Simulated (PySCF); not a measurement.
# C4H5F3O: a tour of settings, part 2 of 2

PySCF 2.14.0. Atoms count from 0. The steps go on from the part before.

## 5. NMR shieldings: PW91/ANO-RCC-VDZP

Job settings and geometry (Å):

```
{"job": {"kind": "nmr", "xc": "PW91", "basis": "ANO-RCC-VDZP", "pop": true, "scf": {"aux": "def2-qzvpp-jkfit", "conv": 1e-08}}, "charge": 0, "multiplicity": 1}
F      2.470874    -0.013555     1.068540
C      1.606947    -0.224044     0.073009
F      2.018505    -1.333115    -0.569607
F      1.740569     0.788236    -0.789819
C      0.167686    -0.392594     0.561644
C     -0.872881    -0.424054    -0.562772
C     -1.344405     0.906066     0.036690
O     -0.365946     0.812404     1.084008
H      0.157846    -1.214235     1.287359
H     -1.583235    -1.242068    -0.495077
H     -0.464000    -0.366181    -1.567891
H     -1.178736     1.787612    -0.585932
H     -2.357611     0.916016     0.442119
```

Level: GIAO PW91/ANO-RCC-VDZP NMR shielding, non-relativistic, gas phase.

The log of the run:

```text
final grid: 117712 points
cycle   1  E = -529.9660956266  dE =  1.253e+00  |g| = 1.051e+00  |ddm| = 5.049e+00
cycle   2  E = -529.2404239333  dE =  7.257e-01  |g| = 2.274e+00  |ddm| = 2.759e+00
cycle   3  E = -530.1622053948  dE = -9.218e-01  |g| = 2.144e-01  |ddm| = 2.083e+00
cycle   4  E = -530.1691979477  dE = -6.993e-03  |g| = 1.224e-01  |ddm| = 2.827e-01
cycle   5  E = -530.1718252873  dE = -2.627e-03  |g| = 2.925e-02  |ddm| = 1.111e-01
cycle   6  E = -530.1719832633  dE = -1.580e-04  |g| = 1.016e-02  |ddm| = 3.755e-02
cycle   7  E = -530.1720058220  dE = -2.256e-05  |g| = 1.595e-03  |ddm| = 9.976e-03
cycle   8  E = -530.1720062504  dE = -4.284e-07  |g| = 5.724e-04  |ddm| = 1.633e-03
cycle   9  E = -530.1720063026  dE = -5.219e-08  |g| = 2.054e-04  |ddm| = 5.145e-04
cycle  10  E = -530.1720063101  dE = -7.490e-09  |g| = 5.064e-05  |ddm| = 2.118e-04
converged SCF energy = -530.1720063101

GIAO shielding tensors (ppm)
atom      isotropic    diamagn.    paramagn.     s11        s22        s33       span
  0 F      261.129     468.022    -206.893    183.277    266.246    333.864    150.587
  1 C       45.241     245.268    -200.027     41.573     42.635     51.515      9.942
  2 F      261.181     469.993    -208.813    185.073    260.557    337.912    152.839
  3 F      272.387     473.096    -200.709    195.598    276.986    344.578    148.981
  4 C      102.253     244.582    -142.329     82.390     86.204    138.164     55.775
  5 C      162.631     243.413     -80.782    145.605    156.687    185.602     39.997
  6 C      112.978     240.112    -127.135     84.917     86.590    167.425     82.508
  7 O      297.208     391.862     -94.654    235.581    299.708    356.336    120.755
  8 H       26.637      30.967      -4.330     23.973     26.846     29.094      5.121
  9 H       28.732      30.321      -1.589     26.125     26.921     33.151      7.026
 10 H       28.956      31.601      -2.644     26.158     28.491     32.219      6.061
 11 H       26.631      30.218      -3.587     23.852     24.745     31.296      7.444
 12 H       26.787      29.194      -2.407     24.196     25.064     31.101      6.905
```

Wall time 45 s (1 thread of Arm Neoverse V2, shared host); peak memory 0.63 GiB.

This run: δ C1 140.3, C4 83.2, C6 72.5, C5 22.9, H11 5.07, H8 5.07 ppm.

## 6. Nuclear shieldings: BLYP/pcSseg-1 in acetonitrile

The job, as its differences from that of step 5:

```diff
@@ -1,2 +1,2 @@
-{"job": {"kind": "nmr", "xc": "PW91", "basis": "ANO-RCC-VDZP", "pop": true, "scf": {"aux": "def2-qzvpp-jkfit", "conv": 1e-08}}, "charge": 0, "multiplicity": 1}
+{"job": {"kind": "nmr", "xc": "BLYP", "basis": "pcSseg-1", "solvent": "acetonitrile", "pop": true}, "charge": 0, "multiplicity": 1}
 F      2.470874    -0.013555     1.068540
```

Level: GIAO BLYP/pcSseg-1 NMR shielding, non-relativistic, IEF-PCM acetonitrile.

The log of the run:

```text
coarse grid: 11792 points
cycle   1  E = -529.7057172862  dE =  1.189e+00  |g| = 1.120e+00  |ddm| = 3.199e+00
cycle   2  E = -529.0810727117  dE =  6.246e-01  |g| = 2.250e+00  |ddm| = 2.263e+00
cycle   3  E = -529.9035935733  dE = -8.225e-01  |g| = 1.806e-01  |ddm| = 1.706e+00
cycle   4  E = -529.9081777838  dE = -4.584e-03  |g| = 1.136e-01  |ddm| = 1.931e-01
cycle   5  E = -529.9103812053  dE = -2.203e-03  |g| = 2.531e-02  |ddm| = 7.549e-02
cycle   6  E = -529.9104800805  dE = -9.888e-05  |g| = 9.568e-03  |ddm| = 2.249e-02
cycle   7  E = -529.9104986471  dE = -1.857e-05  |g| = 1.462e-03  |ddm| = 7.712e-03
cycle   8  E = -529.9104989767  dE = -3.296e-07  |g| = 3.990e-04  |ddm| = 1.248e-03
final grid: 117712 points
cycle   9  E = -530.0182146102  dE = -4.693e-05  |g| = 1.390e-02  |ddm| = 3.090e-02
cycle  10  E = -530.0181274161  dE =  8.719e-05  |g| = 2.638e-02  |ddm| = 2.336e-02
cycle  11  E = -530.0182485681  dE = -1.212e-04  |g| = 2.269e-03  |ddm| = 1.577e-02
cycle  12  E = -530.0182495749  dE = -1.007e-06  |g| = 3.118e-04  |ddm| = 1.991e-03
cycle  13  E = -530.0182495857  dE = -1.076e-08  |g| = 1.570e-04  |ddm| = 2.544e-04
cycle  14  E = -530.0182495899  dE = -4.235e-09  |g| = 2.680e-05  |ddm| = 9.868e-05
cycle  15  E = -530.0182495900  dE = -1.241e-10  |g| = 5.715e-06  |ddm| = 1.941e-05
converged SCF energy = -530.0182495900

GIAO shielding tensors (ppm)
atom      isotropic    diamagn.    paramagn.     s11        s22        s33       span
  0 F      254.130     472.348    -218.218    171.736    258.744    331.911    160.175
  1 C       36.088     243.702    -207.613     30.742     36.103     41.420     10.678
  2 F      252.814     474.179    -221.365    170.591    254.583    333.267    162.675
  3 F      261.944     476.897    -214.953    181.677    263.745    340.411    158.733
  4 C       91.042     250.034    -158.992     72.347     74.812    125.965     53.618
  5 C      151.494     249.023     -97.529    131.802    146.620    176.059     44.257
  6 C      100.030     246.289    -146.259     70.995     72.167    156.927     85.932
  7 O      292.829     399.043    -106.214    231.508    303.545    343.435    111.927
  8 H       26.532      29.991      -3.459     23.740     26.938     28.918      5.178
  9 H       28.537      29.586      -1.049     25.661     26.983     32.968      7.306
 10 H       28.910      30.584      -1.674     25.919     28.653     32.159      6.241
 11 H       26.612      29.586      -2.974     23.984     24.494     31.358      7.374
 12 H       26.669      28.682      -2.012     24.078     24.748     31.183      7.105
```

Run time: 14 s. Hardware: 1 thread of Arm Neoverse V2, shared host; peak memory 0.7 GiB.

Key values: δ C1 142.8, C4 87.9, C6 78.9, C5 27.4, H8 5.25, H11 5.17 ppm.

## 7. Comparing the runs: NMR shifts

Isotropic shieldings (ppm) of some atoms, chosen among heavy atoms and hydrogens apart, means over like atoms, with basis size and wall time:

```csv
run,C1,C4,C6,C5,H8,H9,F0,functions,time
BP86/Sadlej pVTZ,49.5,107.0,118.8,169.7,26.53,28.89,263.1,237,44 s
BLYP/6-31++G** in tetrahydrofuran,56.8,108.8,118.2,165.9,26.46,28.73,270.5,174,16 s
PW91/ANO-RCC-VDZP,45.2,102.3,113.0,162.6,26.64,28.73,264.9,137,45 s
BLYP/pcSseg-1 in acetonitrile,36.1,91.0,100.0,151.5,26.53,28.54,256.3,161,14 s
```

## 8. Outcome

What follows sums up all 2 parts.

| quantity | value |
| --- | --- |
| 13C shifts against TMS (BP86/Sadlej pVTZ) | 144.1, 86.6, 74.8, 23.8 ppm |
| 1H shifts against TMS (BP86/Sadlej pVTZ) | 5.54, 5.30, 5.30, 3.19, 3.02 ppm |
| 19F shifts against CFCl3 (BP86/Sadlej pVTZ, means over atoms taken as alike) | -113.2 ppm |
| 17O shifts against H2O (BP86/Sadlej pVTZ) | 38.7 ppm |
| largest coupling of the table (PBE0/aug-cc-pVDZ) | 1J(F,C) F0–C1, -241.8 Hz (mean over like pairs) |
| range of the shielding of C1 | 36.1 to 56.8 ppm |

**Reading.** Single values in the summary come from the first sound run of each kind (BP86/Sadlej pVTZ; PBE0/aug-cc-pVDZ), which need not be the best level. At BP86/Sadlej pVTZ: The widest tensor belongs to F0, F2, F3: span 154 ppm, with a paramagnetic part of -185 ppm. In the run at PBE0/aug-cc-pVDZ, the largest coupling of the table is F0–C1 (mean over like pairs), -241.8 Hz, of which the Fermi-contact term gives -221.4 Hz. Couplings across rotatable bonds belong to this one conformer; where others are populated, the observed values are averages. Density functionals describe couplings to fluorine poorly, F–F couplings above all, so those rows are rough. Across the 4 runs the shielding of C1 moves most, between 36.1 (BLYP/pcSseg-1 in acetonitrile) and 56.8 ppm (BLYP/6-31++G** in tetrahydrofuran). Couplings from bases without tight functions are rough.
